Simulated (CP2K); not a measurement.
**C2H7AlO (SMILES C[CH2][AlH][OH]): B3LYP/6-31G(d) (spherical functions)**

Aim: the energy change on altering one bond length of C2H7AlO at B3LYP/6-31G* (spherical functions), from 2 runs. 

Program for the calculation: CP2K 2026.2.

### 1 The molecule

The species is C2H7AlO (11 atoms), meant as a singlet with charge 0. As SMILES, `C[CH2][AlH][OH]`. The coordinates come from a PBE0-D4/def2-TZVP relaxation. This is one conformer, not always the lowest.

Bond lengths: C1–C2 1.529 Å, C2–Al3 1.957 Å, Al3–O4 1.701 Å, C1–H5 1.094 Å, C1–H6 1.094 Å, C1–H7 1.094 Å, C2–H8 1.098 Å, C2–H9 1.098 Å, Al3–H10 1.582 Å, O4–H11 0.956 Å. Some angles: C1–C2–Al3 116.3°, C2–Al3–O4 121.1°, C1–C2–H8 110.2°, C1–C2–H9 110.2°, Al3–C2–H8 107.6°, Al3–C2–H9 107.6°, C2–C1–H5 111.7°, C2–C1–H6 112.3°, C2–C1–H7 111.7°, C2–Al3–H10 123.9°.

### 2 The energy at B3LYP/6-31G(d) (spherical functions)

molecule.xyz reads:

```xyz
11

C     -1.111600     0.829400     0.106400
C      0.175900     0.388000     0.802000
Al     1.254500    -0.947900    -0.137800
O      0.762600    -1.576800    -1.639300
H     -1.791000    -0.011900    -0.058700
H     -1.662600     1.575000     0.687600
H     -0.910600     1.273300    -0.872900
H     -0.049300    -0.010000     1.800700
H      0.818800     1.256800     0.997900
H      2.622300    -1.522700     0.412400
H     -0.043800    -1.310100    -2.077800
```

qs.inp reads:

```
&GLOBAL
 PROJECT qs
 RUN_TYPE ENERGY
 PRINT_LEVEL MEDIUM
&END GLOBAL

&FORCE_EVAL
 METHOD QUICKSTEP
 &DFT
  BASIS_SET_FILE_NAME ./6_31gs.basis
  POTENTIAL_FILE_NAME POTENTIAL
  CHARGE 0
  MULTIPLICITY 1
  &QS
   METHOD GAPW
   EPS_DEFAULT 1.0E-10
  &END QS
  &MGRID
   CUTOFF 280
   REL_CUTOFF 50
   NGRIDS 4
  &END MGRID
  ! isolated system
  &POISSON
   PERIODIC NONE
   POISSON_SOLVER MULTIPOLE
  &END POISSON
  ! SCF settings
  &SCF
   SCF_GUESS ATOMIC
   EPS_SCF 1.0E-07
   MAX_SCF 80
   ADDED_MOS 5
   &DIAGONALIZATION
    ALGORITHM STANDARD
   &END DIAGONALIZATION
   &MIXING
    METHOD DIRECT_P_MIXING
    ALPHA 0.4
   &END MIXING
  &END SCF
  ! exchange and correlation
  &XC
   &XC_FUNCTIONAL
    &HYB_GGA_XC_B3LYP
    &END HYB_GGA_XC_B3LYP
   &END XC_FUNCTIONAL
   ! exact exchange
   &HF
    FRACTION 0.2
    &SCREENING
     EPS_SCHWARZ 1.0E-10
     SCREEN_ON_INITIAL_P F
    &END SCREENING
    &INTERACTION_POTENTIAL
     POTENTIAL_TYPE COULOMB
    &END INTERACTION_POTENTIAL
    &MEMORY
     MAX_MEMORY 1050
    &END MEMORY
   &END HF
  &END XC
  ! extra output
  &PRINT
   &MOMENTS
    PERIODIC F
    REFERENCE COM
    MAX_MOMENT 1
   &END MOMENTS
   &MO ON
    ENERGIES T
    OCCUPATION_NUMBERS T
    NDIGITS 6
    &EACH
     QS_SCF 0
    &END EACH
    ADD_LAST NUMERIC
   &END MO
   &LOWDIN ON
   &END LOWDIN
   &HIRSHFELD OFF
   &END HIRSHFELD
  &END PRINT
 &END DFT
 ! structure
 &SUBSYS
  ! box in angstrom
  &CELL
   ABC [angstrom] 11.4 10.2 10.9
   PERIODIC NONE
  &END CELL
  &TOPOLOGY
   COORD_FILE_NAME molecule.xyz
   COORD_FILE_FORMAT XYZ
   &CENTER_COORDINATES
   &END CENTER_COORDINATES
  &END TOPOLOGY
  &KIND C
   BASIS_SET 6-31Gs
   POTENTIAL ALL
   LEBEDEV_GRID 194
   RADIAL_GRID 100
  &END KIND
  &KIND Al
   BASIS_SET 6-31Gs
   POTENTIAL ALL
   LEBEDEV_GRID 194
   RADIAL_GRID 100
  &END KIND
  &KIND O
   BASIS_SET 6-31Gs
   POTENTIAL ALL
   LEBEDEV_GRID 194
   RADIAL_GRID 100
  &END KIND
  &KIND H
   BASIS_SET 6-31Gs
   POTENTIAL ALL
   LEBEDEV_GRID 194
   RADIAL_GRID 100
  &END KIND
 &END SUBSYS
&END FORCE_EVAL
```

The run is started by

```bash
$ OMP_NUM_THREADS=1 cp2k.psmp qs.inp > qs.out
```

Log:

```text
CP2K| version string:                                       CP2K version 2026.2
[...]
 GLOBAL| Method name                                                        CP2K
[...]
 GLOBAL| Run type                                                         ENERGY
[...]
 DFT| Spin restricted Kohn-Sham (RKS) calculation                            RKS
 DFT| Multiplicity                                                             1
[...]
 DFT| Charge                                                                   0
[...]
 FUNCTIONAL| HYB_GGA_XC_B3LYP:
[...]
 QS| Method:                                                                GAPW
[...]
 QS| Density cutoff [a.u.]:                                                140.0
[...]
 QS| Relative density cutoff [a.u.]:                                        25.0
[...]
                             - Atoms:                                         11
[...]
                             - Spherical basis functions:                     74
[...]
 Number of electrons:                                                         40
[...]
     1 P_Mix/Diag. 0.40E+00    4.1     0.58027463      -398.4648740369 -3.98E+02
[...]
    15 DIIS/Diag.  0.10E-06    1.7     0.00000005      -398.1216493537 -2.84E-13
  *** SCF run converged in    15 steps ***
[...]
  Overlap energy of the core charge distribution:               0.00000392660070
  Self energy of the core charge distribution:               -246.95119742202428
  Core Hamiltonian energy:                                   -150.27214719069428
  Hartree energy:                                              76.33420596745282
  Exchange-correlation energy:                                -11.96513568782047
  Hartree-Fock Exchange energy:                                -7.86373168801028
[...]
                     Mulliken Population Analysis
 #  Atom  Element  Kind  Atomic population                           Net charge
       1     C        1          6.435358                             -0.435358
       2     C        1          6.507001                             -0.507001
       3     Al       2         12.343156                              0.656844
       4     O        3          8.755135                             -0.755135
       5     H        4          0.858136                              0.141864
       6     H        4          0.853448                              0.146552
       7     H        4          0.857647                              0.142353
       8     H        4          0.848487                              0.151513
       9     H        4          0.847408                              0.152592
      10     H        4          1.108106                             -0.108106
      11     H        4          0.586119                              0.413881
 # Total charge                             40.000000                 -0.000000
[...]
  Dipole moment [Debye]
    X= -0.1556397E+01 Y=  0.1233653E+01 Z=  0.2650759E+00  Total=      2.0036306
 ENERGY| Total FORCE_EVAL ( QS ) energy [hartree]           -398.121649353743408
[...]
```

It took 30 s on 1 thread of Intel Xeon 6975P-C (Granite Rapids), shared host; peak memory 0.79 GiB.

### 3 The distorted shape at the same level

molecule.xyz reads:

```xyz
11

C     -1.497879     0.961830    -0.102296
C      0.175900     0.388000     0.802000
Al     1.254500    -0.947900    -0.137800
O      0.762600    -1.576800    -1.639300
H     -2.177279     0.120530    -0.267396
H     -2.048879     1.707430     0.478904
H     -1.296879     1.405730    -1.081596
H     -0.049300    -0.010000     1.800700
H      0.818800     1.256800     0.997900
H      2.622300    -1.522700     0.412400
H     -0.043800    -1.310100    -2.077800
```

mol.inp reads:

```
&GLOBAL
   PROJECT mol
   RUN_TYPE ENERGY
   PRINT_LEVEL MEDIUM
&END

&FORCE_EVAL
   METHOD QS
   &DFT
      BASIS_SET_FILE_NAME ./6_31gs.basis
      POTENTIAL_FILE_NAME POTENTIAL
      CHARGE 0
      MULTIPLICITY 1
      &QS
         METHOD GAPW
         EPS_DEFAULT 1.0E-10
      &END
      &MGRID
         CUTOFF 280
         REL_CUTOFF 50
         NGRIDS 4
      &END
      &POISSON
         PERIODIC NONE
         POISSON_SOLVER MULTIPOLE
      &END
      # SCF settings
      &SCF
         SCF_GUESS ATOMIC
         EPS_SCF 1.0E-07
         MAX_SCF 150
         ADDED_MOS 10
         &DIAGONALIZATION
            ALGORITHM STANDARD
         &END
         &MIXING
            METHOD DIRECT_P_MIXING
            ALPHA 0.4
         &END
      &END
      &XC
         &XC_FUNCTIONAL
            &HYB_GGA_XC_B3LYP
            &END
         &END
         # exact exchange
         &HF
            FRACTION 0.2
            &SCREENING
               EPS_SCHWARZ 1.0E-10
               SCREEN_ON_INITIAL_P F
            &END
            &INTERACTION_POTENTIAL
               POTENTIAL_TYPE COULOMB
            &END
            &MEMORY
               MAX_MEMORY 1050
            &END
         &END
      &END
      &PRINT
         &MOMENTS
            PERIODIC F
            REFERENCE COM
            MAX_MOMENT 1
         &END
         &MO ON
            ENERGIES T
            OCCUPATION_NUMBERS T
            NDIGITS 6
            &EACH
               QS_SCF 0
            &END
            ADD_LAST NUMERIC
         &END
         &LOWDIN ON
         &END
         &HIRSHFELD OFF
         &END
      &END
   &END
   # structure
   &SUBSYS
      # box in angstrom
      &CELL
         ABC [angstrom] 11.8 10.3 10.9
         PERIODIC NONE
      &END
      &TOPOLOGY
         COORD_FILE_NAME molecule.xyz
         COORD_FILE_FORMAT XYZ
         &CENTER_COORDINATES
         &END
      &END
      &KIND C
         BASIS_SET 6-31Gs
         POTENTIAL ALL
         LEBEDEV_GRID 194
         RADIAL_GRID 100
      &END
      &KIND Al
         BASIS_SET 6-31Gs
         POTENTIAL ALL
         LEBEDEV_GRID 194
         RADIAL_GRID 100
      &END
      &KIND O
         BASIS_SET 6-31Gs
         POTENTIAL ALL
         LEBEDEV_GRID 194
         RADIAL_GRID 100
      &END
      &KIND H
         BASIS_SET 6-31Gs
         POTENTIAL ALL
         LEBEDEV_GRID 194
         RADIAL_GRID 100
      &END
   &END
&END
```

The run is started by

```bash
$ OMP_NUM_THREADS=1 cp2k.psmp mol.inp > mol.out
```

Log (excerpt; [...] marks lines left out):

```text
CP2K| version string:                                       CP2K version 2026.2
[...]
 GLOBAL| Method name                                                        CP2K
[...]
 GLOBAL| Run type                                                         ENERGY
[...]
 DFT| Spin restricted Kohn-Sham (RKS) calculation                            RKS
 DFT| Multiplicity                                                             1
[...]
 DFT| Charge                                                                   0
[...]
 FUNCTIONAL| HYB_GGA_XC_B3LYP:
[...]
 QS| Method:                                                                GAPW
[...]
 QS| Density cutoff [a.u.]:                                                140.0
[...]
 QS| Relative density cutoff [a.u.]:                                        25.0
[...]
                             - Atoms:                                         11
[...]
                             - Spherical basis functions:                     74
[...]
 Number of electrons:                                                         40
[...]
     1 P_Mix/Diag. 0.40E+00    4.0     0.57637223      -398.1473951624 -3.98E+02
[...]
    15 DIIS/Diag.  0.19E-06    1.7     0.00000009      -398.0715553231 -5.68E-14
  *** SCF run converged in    15 steps ***
[...]
  Overlap energy of the core charge distribution:               0.00000386720495
  Self energy of the core charge distribution:               -246.95119742202428
  Core Hamiltonian energy:                                   -150.61799073377210
  Hartree energy:                                              76.66283066992267
  Exchange-correlation energy:                                -11.86829275689418
  Hartree-Fock Exchange energy:                                -7.83539980371965
[...]
                     Mulliken Population Analysis
 #  Atom  Element  Kind  Atomic population                           Net charge
       1     C        1          6.463379                             -0.463379
       2     C        1          6.509585                             -0.509585
       3     Al       2         12.346586                              0.653414
       4     O        3          8.755656                             -0.755656
[...]
  Dipole moment [Debye]
    X= -0.1568577E+01 Y=  0.1250428E+01 Z=  0.2804064E+00  Total=      2.0254955
 ENERGY| Total FORCE_EVAL ( QS ) energy [hartree]           -398.071555323093492
[...]
```

Wall time 29 s (1 thread of Intel Xeon 6975P-C (Granite Rapids), shared host); peak memory 0.79 GiB.

### 4 Summary of results

At B3LYP/6-31G* (spherical functions):

```
                                                         quantity          value
                                        first shape: total energy  -398.12165 Eh
                                       first shape: dipole moment         2.00 D
                                         first shape: HOMO energy       -7.10 eV
                                         first shape: LUMO energy       -0.47 eV
                                       first shape: HOMO–LUMO gap        6.63 eV
                                    distorted shape: total energy  -398.07156 Eh
                                   distorted shape: dipole moment         2.03 D
                                     distorted shape: HOMO energy       -7.25 eV
                                     distorted shape: LUMO energy       -0.43 eV
                                   distorted shape: HOMO–LUMO gap        6.83 eV
energy change with the C1–C2 bond stretched from 1.529 to 1.987 Å       1.363 eV
```

In words: With the C1–C2 bond stretched from 1.529 to 1.987 Å the energy rises by 1.36 eV (31 kcal/mol). The first shape isn't relaxed at this level, so the change isn't measured from a minimum.
